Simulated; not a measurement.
# Ir3Rh2: the cost of one run

Program: an electronic-structure code. Level of theory: DFT PBE, scalar-relativistic, plane waves, PAW. These are calculated values, not measurements.

1 further run of the same task is left out (set aside as unsound or not needed). Runs told in other sessions of the task aren't counted.

### Step 1. Starting point

Symmetry: R-3m, No. 166, trigonal system. The conventional cell has a = 2.725 Å, b = 2.725 Å, c = 33.371 Å, α = 90.00°, β = 90.00°, γ = 120.00°. Ir (site symmetry 3m) has 9 Ir at 2.72 Å and 3 Rh at 2.73 Å in its first shell of neighbours. Ir (site symmetry -3m) is surrounded by 6 Rh at 2.72 Å and 6 Ir at 2.72 Å. Rh (site symmetry 3m) is surrounded by 6 Ir at 2.72 to 2.73 Å and 6 Rh at 2.72 Å.

Coordinates:

```
Ir Rh
1.0
     1.36244    0.78661   11.12355
    -1.36244    0.78661   11.12355
     0.00000   -1.57321   11.12355
Ir Rh
3 2
Direct
  0.30003 0.30003 0.30003
  0.50000 0.50000 0.50000
  0.69997 0.69997 0.69997
  0.89987 0.89987 0.89987
  0.10013 0.10013 0.10013
```

The cell was relaxed beforehand at this level, from a generated guess; it needn't be the stable form of this composition. At a tolerance of 0.05 Å it has space group R-3m (No. 166); it has 14.31 Å³/atom, an uncorrected energy of -0.02 eV/atom over the elements.

### Step 2. Bands, states and charges

File input.yaml:

```yaml
crystal:
  lattice:
    - [1.3624421946, 0.7866063678, 11.1235538276]
    - [-1.3624421946, 0.7866063678, 11.1235538276]
    - [0.0, -1.5732127356, 11.1235538276]
  atoms:
    - { symbol: Ir, position: [0.3000323544, 0.3000323544, 0.3000323544] }
    - { symbol: Ir, position: [0.5, 0.5, 0.5] }
    - { symbol: Ir, position: [0.6999676456, 0.6999676456, 0.6999676456] }
    - { symbol: Rh, position: [0.8998732269, 0.8998732269, 0.8998732269] }
    - { symbol: Rh, position: [0.1001267731, 0.1001267731, 0.1001267731] }
basis:
  ecutwfc: 420
kpoints:
  mp_grid: { grid: [18, 18, 18] }
  band_path:
    path:
      - [[0.0, 0.0, 0.0], [0.5, 0.5, 0.5], [0.82999956, 0.17000044, 0.5]]
      - [[0.5, -0.17000044, 0.17000044], [0.5, 0.0, 0.0], [0.0, 0.0, 0.0], [0.33500022, -0.33500022, 0.0]]
      - [[0.66499978, 0.0, 0.33500022], [0.5, 0.0, 0.5], [0.0, 0.0, 0.0]]
    npoints: 14
hamiltonian:
  xc: pbe
scf:
  occupations: { method: gaussian, width: 0.1 }
  n_extra_bands: 12
output:
  forces: true
  stress: true
  eigenvalues: true
  populations: true
  dos: { projected: true, de: 0.02, nscf_kmesh: { grid: [22, 22, 22] } }
  bader: true
  write_density: true
  write_potential: true
  elf: true
  volumetric_format: npy
```

Launch:

```sh
> dft run input.yaml --threads 4 --pin off --max-ram 8192MiB --backend cpu --events-out ev --progress --plain --runs-dir out
```

What time and memory should one allow on 4 threads of Intel Xeon at 2.50GHz (Skylake/Cascade Lake), shared host?

About 2.8 min, with a peak of 2.6 GiB.
